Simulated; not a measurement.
# Na3Cl: the cost of one run

Method: DFT PBE, scalar-relativistic, plane waves, PAW.

1 further run of the same task is left out (it didn't finish).

### 1 Starting point

It takes space group P4/mmm (No. 123, tetragonal). The conventional cell has a = 3.486 Å, b = 3.486 Å, c = 9.487 Å, α = 90.00°, β = 90.00°, γ = 90.00°. Around Na (site symmetry 4/mmm) lie 12 Na at 3.49 to 3.95 Å. Na (site symmetry 4mm) has 4 Cl at 2.97 Å and 1 Na at 3.31 Å as nearest neighbours. Around Cl (site symmetry 4/mmm) lie 8 Na at 2.97 Å.

Coordinates:

```
Na Cl
1.0
     3.48642    0.00000    0.00000
     0.00000    3.48642    0.00000
     0.00000    0.00000    9.48697
Na Cl
3 1
Direct
  0.00000 0.00000 0.50000
  0.50000 0.50000 0.82567
  0.50000 0.50000 0.17433
  0.00000 0.00000 0.00000
```

The structure comes from the Materials Project (structure only).

### 2 A random distortion, cell strained

Against the listed cell: strain xx, yy, zz, yz, xz, xy = -0.7, -2.2, -0.7, +0.9, -0.4, -0.3 %; atoms moved by 0.10 Å root mean square, at most 0.13 Å.

input.yaml

```yaml
crystal:
  lattice:
    - [3.4636849154, -0.0121675931, -0.0129694688]
    - [-0.0121675931, 3.4109703002, 0.032632857]
    - [-0.0352915107, 0.0887979946, 9.422833345]
  atoms:
    - { symbol: Na, position: [-0.0025326866, -0.0146081233, 0.4926994567] }
    - { symbol: Na, position: [0.5197968324, 0.4878040957, 0.823839249] }
    - { symbol: Na, position: [0.4675626808, 0.5173874816, 0.1759467732] }
    - { symbol: Cl, position: [0.0151731735, 0.0094136777, 0.0075155751] }
basis:
  ecutwfc: 420
kpoints:
  mp_grid: { grid: [12, 12, 4] }
hamiltonian:
  xc: pbe
scf:
  occupations: { method: gaussian, width: 0.1 }
output:
  forces: true
  stress: true
  eigenvalues: true
```

The run is started by

```sh
$ dft run input.yaml --threads 1 --pin off --max-ram 1331MiB --backend cpu --events-out ev --progress --plain --runs-dir out
```

What time and memory should one allow on 1 thread of an x86-64 CPU, shared host?

About 27 s, with a peak of 0.99 GiB.
